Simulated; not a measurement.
# Si2As: what a guessed cell relaxes into, part 4 of 4

The task: take a trial cell of Si2As to zero force and stress, then test the end with a random kick.

DFT PBE, scalar-relativistic, plane waves, PAW. Earlier steps stand in the parts before.

## 9. Relaxation on the finer mesh (after the kick)

input.yaml

```yaml
crystal:
  lattice:
    - [3.269379211, 0.0, 0.0]
    - [0.0, 3.2663400601, 0.0]
    - [-1.6016168467, 0.0, 9.8467519426]
  atoms:
    - { symbol: Si, position: [0.6327727517, 0.25, 0.2848144686] }
    - { symbol: Si, position: [0.3672272483, 0.75, 0.7151855314] }
    - { symbol: Si, position: [0.7921609301, 0.25, 0.5713071667] }
    - { symbol: Si, position: [0.2078390699, 0.75, 0.4286928333] }
    - { symbol: As, position: [0.9299595656, 0.25, 0.8464337611] }
    - { symbol: As, position: [0.0700404344, 0.75, 0.1535662389] }
basis:
  ecutwfc: 420
kpoints:
  mp_grid: { grid: [12, 12, 4] }
hamiltonian:
  xc: pbe
scf:
  occupations: { method: gaussian, width: 0.1 }
output:
  forces: true
  stress: true
  eigenvalues: true
relax:
  adjacent_minimum: "off"
  f_tol: 0.01
  max_steps: 80
  cell: { stress_tol: 0.05 }
```

Launch:

```
$ dft run input.yaml --threads 1 --pin off --max-ram 2560MiB --backend cpu --events-out ev --progress --plain --runs-dir out
```

Output:

```text
Warning: RAYON_NUM_THREADS=1 ignored (pool sized by the plan → 1); use --threads N
Engine: dft, x86_64-unknown-linux-gnu
Pseudopotentials: kind: paw
Pseudopotential: Si, paw, valence charge 4, recommended cutoff 420 eV (normal), Si.paw
Pseudopotential: As, paw, valence charge 15, recommended cutoff 420 eV (normal), As.paw
Functional definition: PBE
  parameter kappa = 0.804
  parameter beta = 0.06672455060314922
  exchange = pbe_x(kappa = kappa, mu = beta*pi^2/3)
  correlation = pbe_c(beta = beta)
Crystal: 6 atoms, lattice volume = 105.153 Å³
Basis set: ecut = 420 eV, 2083 PW (Γ), exchange–correlation on 48×48×144 points (8 copies of the dense FFT grid, shifted against one another)
Bands: 29, of which v1, the nominal top of the filled ones, is band 23 counted from 1 (22 counted from 0)
Symmetry: 4 space group operations
Space group: P21/m (ITA 11), of the structure as read, at distance tolerance 4.7e-5 Å
k-points: 182 of 576
Non-local potential: Si, projectors of the file, l = 0: 2, l = 1: 2, l = 2: 2
Non-local potential: As, projectors of the file, l = 0: 2, l = 1: 2, l = 2: 3, l = 3: 1
PAW form: soft (Blöchl's): semilocal exchange-correlation on the pseudo side does not see the compensation charge
PAW one-centre angular grid: Si, 110 points (default); XC on 64 Gauss nodes
PAW one-centre angular grid: As, 590 points (default); XC on 64 Gauss nodes
Initial density: superposition of atomic densities (neutral atoms: chi_scale 0, normalization atom), corrected by the library's trained network
Initial wavefunctions: pseudopotential atomic-orbital guess
Functional: x = pbe(κ = 0.804, μ = 0.2195149727645171), c = pbe(β = 0.06672455060314922)
SCF iter   1: F=—  HF=-12252.739654 eV  |F-HF|=—  |Δ(HF+E_count)|=         —  Δρ=2.88e-3  dr2=2.38e-2  ethr=1.77e-3  ⟨swp⟩=5.9  Hψ=23779  notcnv=0
preconditioner: auto → Kerker (q_TF=auto, 2.377 Å⁻¹)  [metal: Δε(μ)=0.004 eV  Ē_g=7.944 eV  σ=0.100 eV  W_gap=0.02  n_scr=24 (ndim 8)  ℏωp=18.5 eV  f_vac=0.000  D(μ)=2.59/eV (n_scr^D=16)]
SCF iter   2: F=—  HF=-12252.738481 eV  |F-HF|=—  |Δ(HF+E_count)|=   1.17e-3  Δρ=1.80e-3  dr2=1.34e-2  ethr=5.17e-5  ⟨swp⟩=1.6  Hψ=6871  notcnv=0
SCF iter   3: F=—  HF=-12252.738163 eV  |F-HF|=—  |Δ(HF+E_count)|=   3.19e-4  Δρ=5.01e-4  dr2=6.44e-4  ethr=2.91e-5  ⟨swp⟩=2.0  Hψ=5734  notcnv=0
SCF iter   4: F=—  HF=-12252.738059 eV  |F-HF|=—  |Δ(HF+E_count)|=   1.04e-4  Δρ=2.35e-4  dr2=3.88e-4  ethr=1.40e-6  ⟨swp⟩=2.0  Hψ=9213  notcnv=0
SCF iter   5: F=—  HF=-12252.738040 eV  |F-HF|=—  |Δ(HF+E_count)|=   1.91e-5  Δρ=1.30e-4  dr2=1.06e-4  ethr=8.43e-7  ⟨swp⟩=2.2  Hψ=9226  notcnv=0
SCF iter   6: F=—  HF=-12252.738050 eV  |F-HF|=—  |Δ(HF+E_count)|=   1.05e-5  Δρ=5.09e-5  dr2=5.55e-6  ethr=2.31e-7  ⟨swp⟩=2.0  Hψ=6274  notcnv=0
SCF iter   7: F=—  HF=-12252.738077 eV  |F-HF|=—  |Δ(HF+E_count)|=   2.66e-5  Δρ=1.14e-5  dr2=1.98e-7  ethr=1.21e-8  ⟨swp⟩=2.2  Hψ=6969  notcnv=0
SCF iter   8: F=-12252.738077 eV  HF=-12252.738077 eV  |F-HF|=4.22e-10  |Δ(HF+E_count)|=   1.71e-7  Δρ=2.77e-6  dr2=1.64e-8  ethr=2.17e-10  ⟨swp⟩=7.9  Hψ=22096  notcnv=0
SCF 1 converged in 8 iterations: F = -12252.738077 eV  dr2 = 1.64e-8
relax step   1: F+E_penalty+E_count = -12252.73807681 eV  Δ(F+E_penalty+E_count) = +0.000e0 eV  max|allowed force component| = 2.135e-1 eV/Å  Δτ_max = 0.0000 Å  P = +0.266 GPa  Ω = 105.153 Å³  (8 SCF iters, dr2 threshold 1.00e-7 eV, accepted)
Crystal: 6 atoms, lattice volume = 105.274 Å³
Basis set: ecut = 420 eV, 2081 PW (Γ), exchange–correlation on 48×48×144 points (8 copies of the dense FFT grid, shifted against one another)
Initial density: handed on by an earlier stage of this run
Initial wavefunctions: those handed on with the density
iter 1 solved again at ethr=1.18e-5 eV; its pass at ethr=3.10e-3 eV (dr2=5.41e-3 eV) is discarded
SCF iter   1: F=—  HF=-12252.750125 eV  |F-HF|=—  |Δ(HF+E_count)|=         —  Δρ=1.16e-3  dr2=5.37e-3  ethr=1.18e-5  ⟨swp⟩=2.6  Hψ=27433  notcnv=0
preconditioner: auto → Kerker (q_TF=auto, 2.377 Å⁻¹)  [metal: Δε(μ)=0.008 eV  Ē_g=7.940 eV  σ=0.100 eV  W_gap=0.04  n_scr=24 (ndim 8)  ℏωp=18.5 eV  f_vac=0.002  D(μ)=2.22/eV (n_scr^D=8)]
SCF iter   2: F=—  HF=-12252.749605 eV  |F-HF|=—  |Δ(HF+E_count)|=   5.20e-4  Δρ=6.97e-4  dr2=1.61e-3  ethr=1.17e-5  ⟨swp⟩=1.0  Hψ=5278  notcnv=0
SCF iter   3: F=—  HF=-12252.749353 eV  |F-HF|=—  |Δ(HF+E_count)|=   2.52e-4  Δρ=1.18e-4  dr2=2.10e-5  ethr=3.50e-6  ⟨swp⟩=2.1  Hψ=6505  notcnv=0
SCF iter   4: F=—  HF=-12252.749362 eV  |F-HF|=—  |Δ(HF+E_count)|=   9.08e-6  Δρ=5.27e-5  dr2=8.20e-6  ethr=4.56e-8  ⟨swp⟩=2.0  Hψ=9457  notcnv=0
SCF iter   5: F=—  HF=-12252.749361 eV  |F-HF|=—  |Δ(HF+E_count)|=   1.46e-6  Δρ=1.99e-5  dr2=1.84e-6  ethr=1.78e-8  ⟨swp⟩=2.0  Hψ=7128  notcnv=0
SCF iter   6: F=-12252.749361 eV  HF=-12252.749361 eV  |F-HF|=1.25e-7  |Δ(HF+E_count)|=   4.47e-8  Δρ=6.20e-6  dr2=2.54e-7  ethr=1.30e-9  ⟨swp⟩=5.4  Hψ=21358  notcnv=0
SCF 2 converged in 6 iterations: F = -12252.749361 eV  dr2 = 2.54e-7
relax step   2: F+E_penalty+E_count = -12252.74936055 eV  Δ(F+E_penalty+E_count) = -1.128e-2 eV  max|allowed force component| = 2.268e-1 eV/Å  Δτ_max = 0.0213 Å  P = +0.158 GPa  Ω = 105.274 Å³  energy of the carried Pulay correction = -2.118e-5 eV  (6 SCF iters, dr2 threshold 6.00e-7 eV, accepted)
Crystal: 6 atoms, lattice volume = 106.777 Å³
Basis set: ecut = 420 eV, 2115 PW (Γ), exchange–correlation on 48×48×144 points (8 copies of the dense FFT grid, shifted against one another)
iter 1 solved again at ethr=9.98e-5 eV; its pass at ethr=3.10e-3 eV (dr2=4.59e-2 eV) is discarded
SCF iter   1: F=—  HF=-12252.770004 eV  |F-HF|=—  |Δ(HF+E_count)|=         —  Δρ=2.50e-3  dr2=4.42e-2  ethr=9.98e-5  ⟨swp⟩=1.0  Hψ=28179  notcnv=0
preconditioner: auto → Kerker (q_TF=auto, 2.371 Å⁻¹)  [metal: Δε(μ)=0.007 eV  Ē_g=7.917 eV  σ=0.100 eV  W_gap=0.04  n_scr=24 (ndim 8)  ℏωp=18.3 eV  f_vac=0.007  D(μ)=2.13/eV (n_scr^D=6)]
SCF iter   2: F=—  HF=-12252.766926 eV  |F-HF|=—  |Δ(HF+E_count)|=   3.08e-3  Δρ=1.42e-3  dr2=1.28e-2  ethr=9.61e-5  ⟨swp⟩=1.0  Hψ=5278  notcnv=0
SCF iter   3: F=—  HF=-12252.765602 eV  |F-HF|=—  |Δ(HF+E_count)|=   1.32e-3  Δρ=2.97e-4  dr2=3.61e-4  ethr=2.77e-5  ⟨swp⟩=1.9  Hψ=5708  notcnv=0
SCF iter   4: F=—  HF=-12252.765511 eV  |F-HF|=—  |Δ(HF+E_count)|=   9.13e-5  Δρ=1.63e-4  dr2=4.65e-5  ethr=7.84e-7  ⟨swp⟩=2.0  Hψ=9380  notcnv=0
SCF iter   5: F=—  HF=-12252.765506 eV  |F-HF|=—  |Δ(HF+E_count)|=   5.04e-6  Δρ=5.57e-5  dr2=1.64e-5  ethr=1.01e-7  ⟨swp⟩=2.6  Hψ=9561  notcnv=0
SCF iter   6: F=—  HF=-12252.765507 eV  |F-HF|=—  |Δ(HF+E_count)|=   8.88e-7  Δρ=2.01e-5  dr2=2.00e-6  ethr=3.57e-8  ⟨swp⟩=2.0  Hψ=6018  notcnv=0
SCF iter   7: F=-12252.765507 eV  HF=-12252.765507 eV  |F-HF|=5.04e-8  |Δ(HF+E_count)|=   3.61e-7  Δρ=6.81e-6  dr2=1.33e-7  ethr=1.30e-9  ⟨swp⟩=6.6  Hψ=22353  notcnv=0
the search or the solves at the SCF's close seem to have found levels that the self-consistency loop had missed (the run counts 1). By its estimate they hold under 1e-12 electrons; where the run keeps them, the occupations were computed again with them
SCF 3 converged in 7 iterations: F = -12252.765507 eV  dr2 = 1.33e-7
relax step   3: F+E_penalty+E_count = -12252.76550699 eV  Δ(F+E_penalty+E_count) = -1.615e-2 eV  max|allowed force component| = 2.252e-1 eV/Å  Δτ_max = 0.0396 Å  P = -0.194 GPa  Ω = 106.777 Å³  energy of the carried Pulay correction = -2.801e-4 eV  (7 SCF iters, dr2 threshold 6.00e-7 eV, accepted)
[... from here on, the SCF cycles and remarks between the steps are left out ...]
relax step   4: F+E_penalty+E_count = -12252.78266513 eV  Δ(F+E_penalty+E_count) = -1.716e-2 eV  max|allowed force component| = 1.610e-1 eV/Å  Δτ_max = 0.0945 Å  P = -0.008 GPa  Ω = 110.150 Å³  energy of the carried Pulay correction = -8.482e-4 eV  (6 SCF iters, dr2 threshold 6.00e-7 eV, accepted)
relax step   5: F+E_penalty+E_count = -12252.80024035 eV  Δ(F+E_penalty+E_count) = -1.758e-2 eV  max|allowed force component| = 1.339e-1 eV/Å  Δτ_max = 0.0367 Å  P = -0.241 GPa  Ω = 111.672 Å³  energy of the carried Pulay correction = -1.099e-3 eV  (6 SCF iters, dr2 threshold 6.00e-7 eV, accepted)
relax step   6: F+E_penalty+E_count = -12252.55937808 eV  Δ(F+E_penalty+E_count) = +2.409e-1 eV  max|allowed force component| = 1.455e0 eV/Å  Δτ_max = 0.1919 Å  P = +2.794 GPa  Ω = 118.769 Å³  energy of the carried Pulay correction = -2.223e-3 eV  (7 SCF iters, dr2 threshold 6.00e-7 eV, rejected (line search))
relax step   7: F+E_penalty+E_count = -12252.80530544 eV  Δ(F+E_penalty+E_count) = -5.065e-3 eV  max|allowed force component| = 8.749e-2 eV/Å  Δτ_max = 0.0149 Å  P = -0.244 GPa  Ω = 111.868 Å³  energy of the carried Pulay correction = -1.131e-3 eV  (9 SCF iters, accepted)
relax step   8: F+E_penalty+E_count = -12252.80573101 eV  Δ(F+E_penalty+E_count) = -4.256e-4 eV  max|allowed force component| = 8.117e-2 eV/Å  Δτ_max = 0.0533 Å  P = -0.143 GPa  Ω = 113.108 Å³  energy of the carried Pulay correction = -1.332e-3 eV  (6 SCF iters, dr2 threshold 6.00e-7 eV, accepted)
relax step   9: F+E_penalty+E_count = -12252.80765460 eV  Δ(F+E_penalty+E_count) = -1.924e-3 eV  max|allowed force component| = 2.185e-2 eV/Å  Δτ_max = 0.0432 Å  P = +0.204 GPa  Ω = 112.435 Å³  energy of the carried Pulay correction = -1.223e-3 eV  (5 SCF iters, dr2 threshold 4.12e-7 eV, accepted)
relax step  10: F+E_penalty+E_count = -12252.80823545 eV  Δ(F+E_penalty+E_count) = -5.809e-4 eV  max|allowed force component| = 1.369e-2 eV/Å  Δτ_max = 0.0121 Å  P = -0.005 GPa  Ω = 112.680 Å³  energy of the carried Pulay correction = -1.263e-3 eV  (5 SCF iters, dr2 threshold 1.67e-7 eV, accepted)
relax step  11: F+E_penalty+E_count = -12252.80824566 eV  Δ(F+E_penalty+E_count) = -1.020e-5 eV  max|allowed force component| = 4.954e-3 eV/Å  Δτ_max = 0.0033 Å  P = -0.023 GPa  Ω = 112.811 Å³  energy of the carried Pulay correction = -1.284e-3 eV  (5 SCF iters, dr2 threshold 2.44e-8 eV, accepted)
relax step  12: F+E_penalty+E_count = -12252.80829929 eV  Δ(F+E_penalty+E_count) = -5.363e-5 eV  max|allowed force component| = 4.370e-3 eV/Å  Δτ_max = 0.0054 Å  P = +0.017 GPa  Ω = 112.807 Å³  energy of the carried Pulay correction = -1.283e-3 eV  (5 SCF iters, dr2 threshold 3.32e-8 eV, accepted)
relax step  13: F+E_penalty+E_count = -12252.81018259 eV  Δ(F+E_penalty+E_count) = -1.883e-3 eV  max|allowed force component| = 3.970e-3 eV/Å  Δτ_max = 0.0000 Å  P = +0.037 GPa  Ω = 112.807 Å³  stress off target by 6.71e-2 GPa  SCF on the basis re-selected at this cell (its energy is not comparable with the rows above)  (6 SCF iters)
relax step  14: F+E_penalty+E_count = -12252.81025310 eV  Δ(F+E_penalty+E_count) = -7.051e-5 eV  max|allowed force component| = 2.039e-3 eV/Å  Δτ_max = 0.0113 Å  P = +0.022 GPa  Ω = 112.907 Å³  energy of the carried Pulay correction = -1.364e-5 eV  (6 SCF iters, dr2 threshold 1.13e-8 eV, accepted)
relax step  15: F+E_penalty+E_count = -12252.81167291 eV  Δ(F+E_penalty+E_count) = -1.420e-3 eV  max|allowed force component| = 2.575e-2 eV/Å  Δτ_max = 0.1966 Å  P = -0.081 GPa  Ω = 114.227 Å³  energy of the carried Pulay correction = -1.971e-4 eV  (9 SCF iters, accepted)
relax step  16: F+E_penalty+E_count = -12252.81196278 eV  Δ(F+E_penalty+E_count) = -2.899e-4 eV  max|allowed force component| = 7.635e-2 eV/Å  Δτ_max = 0.1933 Å  P = -0.060 GPa  Ω = 114.771 Å³  energy of the carried Pulay correction = -2.700e-4 eV  (7 SCF iters, dr2 threshold 9.48e-8 eV, accepted)
relax step  17: F+E_penalty+E_count = -12252.80614010 eV  Δ(F+E_penalty+E_count) = +5.823e-3 eV  max|allowed force component| = 2.071e-1 eV/Å  Δτ_max = 0.1955 Å  P = -0.631 GPa  Ω = 113.558 Å³  energy of the carried Pulay correction = -7.988e-5 eV  (8 SCF iters, dr2 threshold 3.64e-7 eV, rejected (line search))
relax step  18: F+E_penalty+E_count = -12252.81595039 eV  Δ(F+E_penalty+E_count) = -3.988e-3 eV  max|allowed force component| = 6.713e-2 eV/Å  Δτ_max = 0.0940 Å  P = -0.181 GPa  Ω = 112.272 Å³  energy of the carried Pulay correction = +8.492e-5 eV  (11 SCF iters, accepted)
relax step  19: F+E_penalty+E_count = -12252.82099082 eV  Δ(F+E_penalty+E_count) = -5.040e-3 eV  max|allowed force component| = 7.745e-2 eV/Å  Δτ_max = 0.0951 Å  P = -0.380 GPa  Ω = 110.243 Å³  energy of the carried Pulay correction = +3.420e-4 eV  (7 SCF iters, dr2 threshold 6.00e-7 eV, accepted)
relax step  20: F+E_penalty+E_count = -12252.82386493 eV  Δ(F+E_penalty+E_count) = -2.874e-3 eV  max|allowed force component| = 2.884e-2 eV/Å  Δτ_max = 0.1441 Å  P = -0.013 GPa  Ω = 108.238 Å³  energy of the carried Pulay correction = +5.827e-4 eV  (7 SCF iters, dr2 threshold 6.00e-7 eV, accepted)
relax step  21: F+E_penalty+E_count = -12252.82459325 eV  Δ(F+E_penalty+E_count) = -7.283e-4 eV  max|allowed force component| = 2.183e-2 eV/Å  Δτ_max = 0.1073 Å  P = +0.154 GPa  Ω = 109.504 Å³  energy of the carried Pulay correction = +4.366e-4 eV  (7 SCF iters, dr2 threshold 6.00e-7 eV, accepted)
Crystal: 6 atoms, lattice volume = 109.769 Å³
Basis set: ecut = 420 eV, 2161 PW (Γ), exchange–correlation on 48×48×144 points (8 copies of the dense FFT grid, shifted against one another)
iter 1 solved again at ethr=4.43e-6 eV; its pass at ethr=3.10e-3 eV (dr2=2.04e-3 eV) is discarded
SCF iter   1: F=—  HF=-12252.825951 eV  |F-HF|=—  |Δ(HF+E_count)|=         —  Δρ=1.62e-3  dr2=1.94e-3  ethr=4.43e-6  ⟨swp⟩=2.2  Hψ=33801  notcnv=0
preconditioner: auto → Kerker (q_TF=auto, 2.360 Å⁻¹)  [metal: Δε(μ)=0.012 eV  Ē_g=7.880 eV  σ=0.100 eV  W_gap=0.07  n_scr=26 (ndim 8)  ℏωp=18.1 eV  f_vac=0.000  D(μ)=2.44/eV (n_scr^D=12)]
SCF iter   2: F=—  HF=-12252.825937 eV  |F-HF|=—  |Δ(HF+E_count)|=   1.32e-5  Δρ=9.75e-4  dr2=8.22e-4  ethr=4.22e-6  ⟨swp⟩=1.0  Hψ=5278  notcnv=0
SCF iter   3: F=—  HF=-12252.825907 eV  |F-HF|=—  |Δ(HF+E_count)|=   3.02e-5  Δρ=1.07e-4  dr2=1.95e-5  ethr=1.79e-6  ⟨swp⟩=2.4  Hψ=7140  notcnv=0
SCF iter   4: F=—  HF=-12252.825923 eV  |F-HF|=—  |Δ(HF+E_count)|=   1.58e-5  Δρ=3.62e-5  dr2=4.54e-6  ethr=4.24e-8  ⟨swp⟩=2.2  Hψ=9344  notcnv=0
SCF iter   5: F=—  HF=-12252.825921 eV  |F-HF|=—  |Δ(HF+E_count)|=   1.66e-6  Δρ=2.05e-5  dr2=2.81e-6  ethr=9.87e-9  ⟨swp⟩=2.0  Hψ=9431  notcnv=0
SCF iter   6: F=-12252.825921 eV  HF=-12252.825921 eV  |F-HF|=1.27e-7  |Δ(HF+E_count)|=   9.07e-8  Δρ=8.82e-6  dr2=2.78e-7  ethr=1.30e-9  ⟨swp⟩=4.2  Hψ=21590  notcnv=0
SCF 22 converged in 6 iterations: F = -12252.825921 eV  dr2 = 2.78e-7
relax step  22: F+E_penalty+E_count = -12252.82592102 eV  Δ(F+E_penalty+E_count) = -1.328e-3 eV  max|allowed force component| = 1.781e-2 eV/Å  Δτ_max = 0.0423 Å  P = -0.156 GPa  Ω = 109.769 Å³  energy of the carried Pulay correction = +4.015e-4 eV  (6 SCF iters, dr2 threshold 6.00e-7 eV, accepted)
Step cancelled. What follows is not a result of the run: it is the report of the last solve that finished, which converged after 6 SCF iterations.
Free energy (F): -12252.825921 eV
Harris-Foulkes:  -12252.825921 eV  (|F-HF|=1.27e-7)
Internal energy: -12252.813712 eV  (E = F + TS)
E sigma→0 (E₀):  -12252.819817 eV
Entropy (-TS):   -0.012209 eV (-2.035 meV/atom)
Fermi energy:    9.280022 eV
--- Per-component energies (eV) ---
  E_band       = -435.797308
  E_kinetic    = 365.282731
  E_local      = -4603.327852  (includes V_loc(G=0)·N_el)
  E_nonlocal   = -1239.725322
  E_hartree    = 2465.229432
  E_xc         = -380.717984
  E_vxc        = -347.281310  (∫ρ·V_xc dr)
  E_paw        = -5717.461994  (= ΣΔE_a)
  E_vpaw       = 458.800608  (= ΣTr[D̂ρ^β])
  E_aug_tail   = 0.000043  (compensation charges beyond the density's cutoff)
  E_ewald      = -3142.092767
  E_smearing   = -0.012209  (= −TS)
  E_closure    = 0.000000  (closes the sum)
  Σ components = -12252.825921   (vs F -12252.825921, Δ=0.00e0)
--- Forces (eV/Å), atoms counted from 1 ---
  atom   1  Si    -0.00460360    -0.00000000     0.00277705
  atom   2  Si     0.00460360     0.00000000    -0.00277705
  atom   3  Si     0.00329671    -0.00000000     0.00049343
  atom   4  Si    -0.00329671     0.00000000    -0.00049343
  atom   5  As    -0.01411784    -0.00000000     0.01781034
  atom   6  As     0.01411784     0.00000000    -0.01781034
  max |Σ_I F_I| component: 1.73e-18 eV/Å
--- Stress (GPa, compression-positive) ---
       -0.294204       0.000000      -0.116103
        0.000000      -0.299625      -0.000000
       -0.116101      -0.000000       0.064146
  P = ⅓ Tr σ = -0.1766 GPa (-1.766 kbar)
--- Band table (eV; the first three rows and the last of 182) ---
  k-point 0: bands = ["-26.5606", "-26.5604", "-26.5500", "-26.5499", "-26.5340", "-26.5339", "-26.5321", "-26.5319", "-26.5313", "-26.5311", "-5.0406", "-4.6828", "-1.6788", "0.4272", "3.2852", "7.4653", "7.5563", "7.6140", "7.9279", "7.9360", "8.6430", "8.8625", "9.5614", "10.7493", "10.9230", "11.5847", "11.7631", "12.3497", "12.3987"]
  k-point 1: bands = ["-26.5606", "-26.5604", "-26.5500", "-26.5499", "-26.5340", "-26.5339", "-26.5321", "-26.5319", "-26.5313", "-26.5311", "-5.0009", "-4.7394", "-1.5555", "0.1657", "3.7073", "6.7571", "7.5828", "7.6405", "7.8917", "7.8959", "8.4861", "8.9855", "10.1936", "10.8449", "11.0524", "11.5704", "11.8024", "12.2450", "12.3215"]
  k-point 2: bands = ["-26.5606", "-26.5604", "-26.5500", "-26.5499", "-26.5340", "-26.5338", "-26.5321", "-26.5319", "-26.5313", "-26.5311", "-4.9298", "-4.8269", "-1.4024", "-0.1006", "4.2424", "6.0439", "7.6176", "7.6755", "7.8480", "7.8497", "8.4639", "8.9801", "10.6794", "10.9595", "11.2597", "11.5326", "11.8082", "12.0776", "12.3083"]
  k-point 181: bands = ["-26.5579", "-26.5579", "-26.5409", "-26.5409", "-26.5358", "-26.5358", "-26.5346", "-26.5346", "-26.5265", "-26.5265", "-0.8996", "-0.8996", "2.7902", "2.7902", "2.8420", "2.8420", "3.2697", "3.2697", "3.9831", "3.9831", "6.1416", "6.1416", "7.5554", "7.5554", "8.1071", "8.1071", "9.5038", "9.5038", "11.5548"]
End of that report.
Error: SIGTERM received: cancelled by the caller after 22 completed ionic steps
```

Run time: 6 min. Hardware: 1 thread of Intel Xeon 6975P-C (Granite Rapids), shared host.

The run hit its time limit, so its numbers aren't used.

## 10. What came out

This closing draws on all 4 parts. Changes of volume or cell count from the first structure of part 1.

| quantity | value |
| --- | --- |
| symmetry at the first end (tolerance 0.05 Å) | space group P4/nmm (No. 129) |
| conventional cell | a = 3.281 Å, b = 3.281 Å, c = 10.151 Å, α = 90.00°, β = 90.00°, γ = 90.00° |
| volume | 18.22 Å³/atom |
| energy over the elements | +0.45 eV/atom |
| gap on the mesh | none (metal) |

The space group P4/nmm (No. 129) is kept, and the volume per atom grows by 11.1 % from the first guess. With a positive formation energy it can't be a ground state. The kick test gives no clear verdict at this accuracy.
